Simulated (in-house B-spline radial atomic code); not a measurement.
**Ts⁴⁴⁺: excited configurations**

Wanted: excitation energies of Ts⁴⁴⁺ as differences of total energies (ΔSCF).

Method: Dirac-Hartree-Fock, average of configuration, Fermi nucleus, basis-set limit. Code: in-house B-spline radial atomic code version 1.

## Step 1: Starting point

```
element       : tennessine (Z = 117)
charge        : +44
electrons     : 73
configuration : [Xe] 4f14 5d5
Hamiltonian   : Dirac-Coulomb
nucleus       : Fermi, rms radius 6.129 fm
```

The outer shells:

[Xe] 4f14 5d5
```
[Xe] core
4f [↑↓][↑↓][↑↓][↑↓][↑↓][↑↓][↑↓]
5d [↑ ][↑ ][↑ ][↑ ][↑ ]
```

The boxes draw the filling by Hund's rule, which heavy ions in jj coupling don't follow; these runs average over all states of the configuration.

The configuration is taken from the isoelectronic series, and need not be the lowest at this charge.

Input settings:

```ini
Z = 117
electrons = 73.0
configuration = [Xe] 4f14 5d5
hamiltonian = dirac
method = hf
spin_polarised = False
nucleus = fermi
rms_radius = 6.128898200322215
mass_number = 294
atomic_mass = 294.21084
speed_of_light = 137.035999084
```

This reference run was done before. Its total energy is -52482.584282 hartree, and its levels are (the highest eight at most):

```
orbital  occupation  energy (eV)  <r> (bohr)
  4d5/2           6     -3351.68      0.2501
  4f5/2           6     -2811.33      0.2280
  4f7/2           8     -2763.61      0.2331
  5s1/2           2     -2441.63      0.3989
  5p1/2           2     -2309.44      0.4003
  5p3/2           4     -1963.18      0.4663
  5d3/2           2     -1769.13      0.4733
  5d5/2           3     -1716.18      0.4896
```

## Step 2: [Xe] 4f14 5d4 8s1

The settings differ from step 1 so:

```diff
@@ -2,3 +2,3 @@
 electrons = 73.0
-configuration = [Xe] 4f14 5d5
+configuration = [Xe] 4f14 5d4 8s1
 hamiltonian = dirac
```

Results of the run (chosen fields of its result record, rounded):

```text
{
  "status": "converged",
  "iterations": 9,
  "energy [hartree]": {"total": -52443.029906, "kinetic": 79554.5212678, "nuclear": -145044.12223, "coulomb": 13711.7604224, "exact_exchange": -665.189365994},
  "breit [hartree]": {"gaunt": 105.2701, "retardation": -10.40094, "frequency_dependence": -3.089886},
  "qed [hartree]": {"uehling": -43.66399, "wichmann_kroll": 2.812582},
  "recoil [hartree]": 0.04394307,
  "orbitals [hartree, bohr; first row names the columns]": [
    ["name", "occ", "eps", "<r>"],
    ["1s1/2", 2.0, -8048.0928, 0.0089872],
    ["2s1/2", 2.0, -1729.6989, 0.036791],
    ["2p1/2", 2.0, -1691.8715, 0.028062],
    ["2p3/2", 4.0, -1176.1162, 0.042383],
    ["3s1/2", 2.0, -516.06774, 0.098247],
    ["3p1/2", 2.0, -496.7174, 0.090288],
    ["3p3/2", 4.0, -369.8082, 0.1156],
    ["3d3/2", 4.0, -338.825, 0.098381],
    ["3d5/2", 6.0, -318.55823, 0.10506],
    ["4s1/2", 2.0, -193.10855, 0.20993],
    ["4p1/2", 2.0, -183.31834, 0.20481],
    ["4p3/2", 4.0, -145.64794, 0.2482],
    ["4d3/2", 4.0, -130.2502, 0.23886],
    ["4d5/2", 6.0, -124.3868, 0.24989],
    ["5s1/2", 2.0, -90.744697, 0.39786],
    ["5p1/2", 2.0, -85.856464, 0.39914],
    ["5p3/2", 4.0, -73.028556, 0.4647],
    ["4f5/2", 6.0, -104.56123, 0.22774],
    ["4f7/2", 8.0, -102.80276, 0.23281],
    ["5d3/2", 1.6, -65.948943, 0.47118],
    ["5d5/2", 2.4, -63.983887, 0.48727],
    ["8s1/2", 1.0, -24.262527, 1.3986]
  ],
  "sum_r [bohr^k]": {"-1": 1241.123, "1": 16.46118, "2": 7.156344},
  "energy_minus_base [hartree]": 39.5543758
}
```

It took 1.6 s on 1 thread, shared host.

energy_minus_base is the energy less that of the reference run.

## Step 3: [Xe] 4f14 5d4 6p1

The settings differ from step 2 so:

```diff
@@ -2,3 +2,3 @@
 electrons = 73.0
-configuration = [Xe] 4f14 5d4 8s1
+configuration = [Xe] 4f14 5d4 6p1
 hamiltonian = dirac
```

Results of the run:

```text
{
  "status": "converged",
  "iterations": 9,
  "energy [hartree]": {"total": -52464.4148524, "kinetic": 79577.518196, "nuclear": -145136.578439, "coulomb": 13760.3044917, "exact_exchange": -665.659101497},
  "breit [hartree]": {"gaunt": 105.3159, "retardation": -10.4079, "frequency_dependence": -3.093631},
  "qed [hartree]": {"uehling": -43.65669, "wichmann_kroll": 2.81226},
  "recoil [hartree]": 0.04393269,
  "orbitals [hartree, bohr; first row names the columns]": [
    ["name", "occ", "eps", "<r>"],
    ["1s1/2", 2.0, -8047.2747, 0.0089872],
    ["2s1/2", 2.0, -1728.9312, 0.036792],
    ["2p1/2", 2.0, -1691.1005, 0.028062],
    ["2p3/2", 4.0, -1175.363, 0.042384],
    ["3s1/2", 2.0, -515.35244, 0.098252],
    ["3p1/2", 2.0, -496.00465, 0.090291],
    ["3p3/2", 4.0, -369.10739, 0.1156],
    ["3d3/2", 4.0, -338.11248, 0.098388],
    ["3d5/2", 6.0, -317.84926, 0.10506],
    ["4s1/2", 2.0, -192.44418, 0.20996],
    ["4p1/2", 2.0, -182.65861, 0.20483],
    ["4p3/2", 4.0, -145.00384, 0.24825],
    ["4d3/2", 4.0, -129.59761, 0.23894],
    ["4d5/2", 6.0, -123.73805, 0.24998],
    ["5s1/2", 2.0, -90.164002, 0.39812],
    ["5p1/2", 2.0, -85.284523, 0.39938],
    ["5p3/2", 4.0, -72.483565, 0.46528],
    ["4f5/2", 6.0, -103.90357, 0.22784],
    ["4f7/2", 8.0, -102.14668, 0.23292],
    ["5d3/2", 1.6, -65.400621, 0.47206],
    ["5d5/2", 2.4, -63.439926, 0.48816],
    ["6p1/2", 0.33333, -49.34608, 0.67457],
    ["6p3/2", 0.66667, -43.806225, 0.76202]
  ],
  "sum_r [bohr^k]": {"-1": 1241.913, "1": 15.80507, "2": 5.591084},
  "energy_minus_base [hartree]": 18.1694294
}
```

Run time: 1.6 s. Hardware: 1 thread, shared host.

## Step 4: [Xe] 4f14 5d4 7f1

The settings differ from step 3 so:

```diff
@@ -2,3 +2,3 @@
 electrons = 73.0
-configuration = [Xe] 4f14 5d4 6p1
+configuration = [Xe] 4f14 5d4 7f1
 hamiltonian = dirac
```

Results of the run:

```text
{
  "status": "converged",
  "iterations": 9,
  "energy [hartree]": {"total": -52443.5547351, "kinetic": 79547.3760268, "nuclear": -145046.728553, "coulomb": 13720.9866426, "exact_exchange": -665.188851455},
  "breit [hartree]": {"gaunt": 105.254, "retardation": -10.39929, "frequency_dependence": -3.090181},
  "qed [hartree]": {"uehling": -43.65314, "wichmann_kroll": 2.811962},
  "recoil [hartree]": 0.04393168,
  "orbitals [hartree, bohr; first row names the columns]": [
    ["name", "occ", "eps", "<r>"],
    ["1s1/2", 2.0, -8048.0024, 0.0089872],
    ["2s1/2", 2.0, -1729.57, 0.036791],
    ["2p1/2", 2.0, -1691.7556, 0.028061],
    ["2p3/2", 4.0, -1175.9867, 0.042383],
    ["3s1/2", 2.0, -515.91786, 0.098248],
    ["3p1/2", 2.0, -496.57355, 0.090288],
    ["3p3/2", 4.0, -369.66411, 0.1156],
    ["3d3/2", 4.0, -338.68175, 0.098381],
    ["3d5/2", 6.0, -318.41451, 0.10506],
    ["4s1/2", 2.0, -192.96991, 0.20995],
    ["4p1/2", 2.0, -183.18419, 0.20482],
    ["4p3/2", 4.0, -145.51958, 0.24822],
    ["4d3/2", 4.0, -130.12201, 0.23888],
    ["4d5/2", 6.0, -124.25989, 0.24992],
    ["5s1/2", 2.0, -90.627163, 0.39797],
    ["5p1/2", 2.0, -85.745078, 0.39921],
    ["5p3/2", 4.0, -72.922288, 0.46481],
    ["4f5/2", 6.0, -104.43141, 0.22777],
    ["4f7/2", 8.0, -102.67363, 0.23284],
    ["5d3/2", 1.6, -65.845256, 0.47132],
    ["5d5/2", 2.4, -63.881408, 0.48742],
    ["7f5/2", 0.42857, -24.878588, 1.2309],
    ["7f7/2", 0.57143, -24.720222, 1.2395]
  ],
  "sum_r [bohr^k]": {"-1": 1241.145, "1": 16.30064, "2": 6.705551},
  "energy_minus_base [hartree]": 39.0295467
}
```

Run time: 1.8 s. Hardware: 1 thread, shared host.

Radial density 4πr²n(r) and radial functions P(r) = rR(r):

```
r (bohr)      4πr²n    5d5/2    7f7/2
 0.00119      115.5   0.0001   0.0000
 0.00184      159.6   0.0004   0.0000
 0.00283      201.3   0.0012   0.0000
 0.00435      225.1   0.0039   0.0000
 0.00670      216.5   0.0124   0.0001
  0.0103      188.5   0.0371   0.0006
  0.0159      192.2   0.1045   0.0028
  0.0244      233.8   0.2584   0.0118
  0.0376      219.9   0.5342   0.0452
  0.0580      205.6   0.7966   0.1449
  0.0892      240.7   0.5562   0.3507
   0.137      167.6  -0.4961   0.5347
   0.212      184.3  -1.0386   0.2223
   0.326      85.06   0.5500  -0.5749
   0.501      37.87   1.7405  -0.1524
   0.772      3.732   0.6783   0.7863
    1.19     0.9711   0.0406  -0.9701
    1.83     0.3031   0.0002  -0.5575
    2.82  0.0001742   0.0000  -0.0136
    4.34  1.121e-10   0.0000   0.0000
```

On the record's full grid the radial density has clear maxima near r = 0.0043, 0.030, 0.089, 0.21, 1.5 bohr.

## Step 5: [Kr] 4d10 4f14 5s2 5p5 5d5 8d1

The settings differ from step 4 so:

```diff
@@ -2,3 +2,3 @@
 electrons = 73.0
-configuration = [Xe] 4f14 5d4 7f1
+configuration = [Kr] 4d10 4f14 5s2 5p5 5d5 8d1
 hamiltonian = dirac
```

Results of the run:

```text
{
  "status": "converged",
  "iterations": 9,
  "energy [hartree]": {"total": -52426.4553457, "kinetic": 79511.3725408, "nuclear": -144968.31032, "coulomb": 13693.815941, "exact_exchange": -663.333507658},
  "breit [hartree]": {"gaunt": 105.1703, "retardation": -10.38941, "frequency_dependence": -3.083012},
  "qed [hartree]": {"uehling": -43.64382, "wichmann_kroll": 2.811202},
  "recoil [hartree]": 0.04397577,
  "orbitals [hartree, bohr; first row names the columns]": [
    ["name", "occ", "eps", "<r>"],
    ["1s1/2", 2.0, -8048.5719, 0.0089871],
    ["2s1/2", 2.0, -1729.9789, 0.036791],
    ["2p1/2", 2.0, -1692.1845, 0.028061],
    ["2p3/2", 4.0, -1176.3793, 0.042383],
    ["3s1/2", 2.0, -516.29305, 0.098249],
    ["3p1/2", 2.0, -496.94308, 0.090293],
    ["3p3/2", 4.0, -370.03377, 0.11561],
    ["3d3/2", 4.0, -339.06308, 0.098377],
    ["3d5/2", 6.0, -318.79617, 0.10505],
    ["4s1/2", 2.0, -193.31682, 0.20993],
    ["4p1/2", 2.0, -183.52897, 0.20494],
    ["4p3/2", 4.0, -145.84654, 0.24847],
    ["4d3/2", 4.0, -130.48012, 0.23876],
    ["4d5/2", 6.0, -124.6173, 0.24981],
    ["4f5/2", 6.0, -104.78816, 0.22767],
    ["4f7/2", 8.0, -103.03073, 0.23275],
    ["5s1/2", 2.0, -90.798324, 0.39766],
    ["5p1/2", 1.6667, -86.053421, 0.39887],
    ["5p3/2", 3.3333, -73.237684, 0.4641],
    ["5d3/2", 2.0, -66.04704, 0.47105],
    ["5d5/2", 3.0, -64.071201, 0.48703],
    ["8d3/2", 0.4, -20.414424, 1.5972],
    ["8d5/2", 0.6, -20.089104, 1.6239]
  ],
  "sum_r [bohr^k]": {"-1": 1240.474, "1": 16.70961, "2": 7.926392},
  "energy_minus_base [hartree]": 56.128936
}
```

It took 1.9 s on 1 thread, shared host.

## Step 6: [Kr] 4d9 4f14 5s2 5p6 5d5 7f1

The settings differ from step 5 so:

```diff
@@ -2,3 +2,3 @@
 electrons = 73.0
-configuration = [Kr] 4d10 4f14 5s2 5p5 5d5 8d1
+configuration = [Kr] 4d9 4f14 5s2 5p6 5d5 7f1
 hamiltonian = dirac
```

Results of the run:

```text
{
  "status": "converged",
  "iterations": 9,
  "energy [hartree]": {"total": -52382.1609881, "kinetic": 79487.6180846, "nuclear": -144844.875402, "coulomb": 13634.4331237, "exact_exchange": -659.336794652},
  "breit [hartree]": {"gaunt": 105.125, "retardation": -10.38287, "frequency_dependence": -3.090568},
  "qed [hartree]": {"uehling": -43.65913, "wichmann_kroll": 2.812344},
  "recoil [hartree]": 0.04394728,
  "orbitals [hartree, bohr; first row names the columns]": [
    ["name", "occ", "eps", "<r>"],
    ["1s1/2", 2.0, -8049.7727, 0.0089872],
    ["2s1/2", 2.0, -1731.3198, 0.03679],
    ["2p1/2", 2.0, -1693.5185, 0.02806],
    ["2p3/2", 4.0, -1177.7122, 0.042379],
    ["3s1/2", 2.0, -517.42869, 0.098226],
    ["3p1/2", 2.0, -498.10848, 0.090265],
    ["3p3/2", 4.0, -371.11956, 0.11554],
    ["3d3/2", 4.0, -340.18088, 0.098424],
    ["3d5/2", 6.0, -319.89198, 0.10511],
    ["4s1/2", 2.0, -194.03651, 0.20962],
    ["4p1/2", 2.0, -184.23054, 0.20445],
    ["4p3/2", 4.0, -146.39437, 0.24766],
    ["4d3/2", 3.6, -131.15968, 0.23797],
    ["4d5/2", 5.4, -125.26329, 0.24889],
    ["4f5/2", 6.0, -105.45885, 0.22679],
    ["4f7/2", 8.0, -103.68796, 0.2318],
    ["5s1/2", 2.0, -91.176267, 0.39665],
    ["5p1/2", 2.0, -86.310495, 0.39778],
    ["5p3/2", 4.0, -73.367215, 0.4629],
    ["5d3/2", 2.0, -66.213906, 0.46918],
    ["5d5/2", 3.0, -64.222919, 0.48528],
    ["7f5/2", 0.42857, -24.953302, 1.2272],
    ["7f7/2", 0.57143, -24.793732, 1.2358]
  ],
  "sum_r [bohr^k]": {"-1": 1239.42, "1": 16.48201, "2": 6.847373},
  "energy_minus_base [hartree]": 100.423294
}
```

It took 1.8 s on 1 thread, shared host.

## Step 7: All configurations in order

| net move | configuration | energy above the reference (eV) | largest <r> (bohr) |
| --- | --- | --- | --- |
| 5d → 6p | [Xe] 4f14 5d4 6p1 | 494.42 | 0.762 |
| 5d → 7f | [Xe] 4f14 5d4 7f1 | 1062.05 | 1.24 |
| 5d → 8s | [Xe] 4f14 5d4 8s1 | 1076.33 | 1.40 |
| 5p → 8d | [Kr] 4d10 4f14 5s2 5p5 5d5 8d1 | 1527.35 | 1.62 |
| 4d → 7f | [Kr] 4d9 4f14 5s2 5p6 5d5 7f1 | 2732.66 | 1.24 |

Quantum defects of the promoted electron, δ = n − ζ/√(−2ε) with ζ = 45 and ε its orbital energy in hartree:

| promotion | δ |
| --- | --- |
| 5d → 6p | 1.291 |
| 5d → 7f | 0.609 |
| 5d → 8s | 1.540 |
| 5p → 8d | 0.924 |
| 4d → 7f | 0.618 |

At the bottom stands 5d → 6p (494.42 eV), at the top 4d → 7f (2732.66 eV). Koopmans' estimate of the ionisation threshold is 1716.18 eV; 1 configuration exceeds it by over 2 % and could autoionise. Two partly filled shells share a symmetry and can mix in the average, which may lower the energy, for: 5p → 8d; 4d → 7f. These are averages over configurations, without correlation, not spectroscopic levels.
